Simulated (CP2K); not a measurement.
Crystal: MoSe.

```xyz
2
Lattice="3.4707 0.0000 0.0000 -1.7353 3.0057 0.0000 0.0000 0.0000 4.3728" Properties=species:S:1:pos:R:3 pbc="T T T"
Mo    1.7353    1.0019    0.1113
Se    0.0000    2.0038    0.5179
```

The cell was built by a generator and needn't be a form met in nature.

Base run:

| Property | Result |
| --- | --- |
| Program | CP2K 2026.2 |
| Functional | PBE |
| Potentials or basis | POTENTIAL_UZH Mo GTH-PBE-q14, Se GTH-PBE-q6; TZV2P-MOLOPT-PBE-GTH basis |
| Density cutoff | 6123 eV |
| k mesh | 9 × 9 × 6 |
| Occupations | fermi-dirac, width 0.05 eV |
| Spin | no spin polarisation |

Its results: band gap on the k mesh none (metal or under the smearing width); pressure 71.7 GPa; largest force 6.309 eV/Å.

Question: The run is repeated on the same cell with these changes: potentials or basis from POTENTIAL_UZH Mo GTH-PBE-q14, Se GTH-PBE-q6; TZV2P-MOLOPT-PBE-GTH basis to POTENTIAL_UZH Mo GTH-PBE-q14, Se GTH-PBE-q6; ccGRB-D basis; basis sets from Mo TZV2P-MOLOPT-PBE-GTH-q14, Se TZV2P-MOLOPT-PBE-GTH-q6 to Mo ccGRB-D-q14, Se ccGRB-D-q6. What comes out?

Answer: Band gap on the k mesh none (metal or under the smearing width); pressure 78.8 GPa; largest force 6.832 eV/Å.

Caveats: the pressure on the cell as given is tens of GPa; this functional lacks dispersion, which binds the layers, so the pressure and a relaxed spacing across them are unreliable; the basis of atomic orbitals isn't converged, which shifts pressures, moduli and gaps; forces of over 1 eV/Å show positions far from the minimum, so gaps and moduli don't describe the material at rest.

Run times: of two timed runs behind this (inputs of 2 atoms), the shorter needed 18 s of wall time and the longer 71 s, on one thread of Arm Neoverse V2. Launch command: `OMP_NUM_THREADS=1 cp2k.psmp -i mose_charges.inp -o mose_charges.out`. The hosts were shared with other jobs.
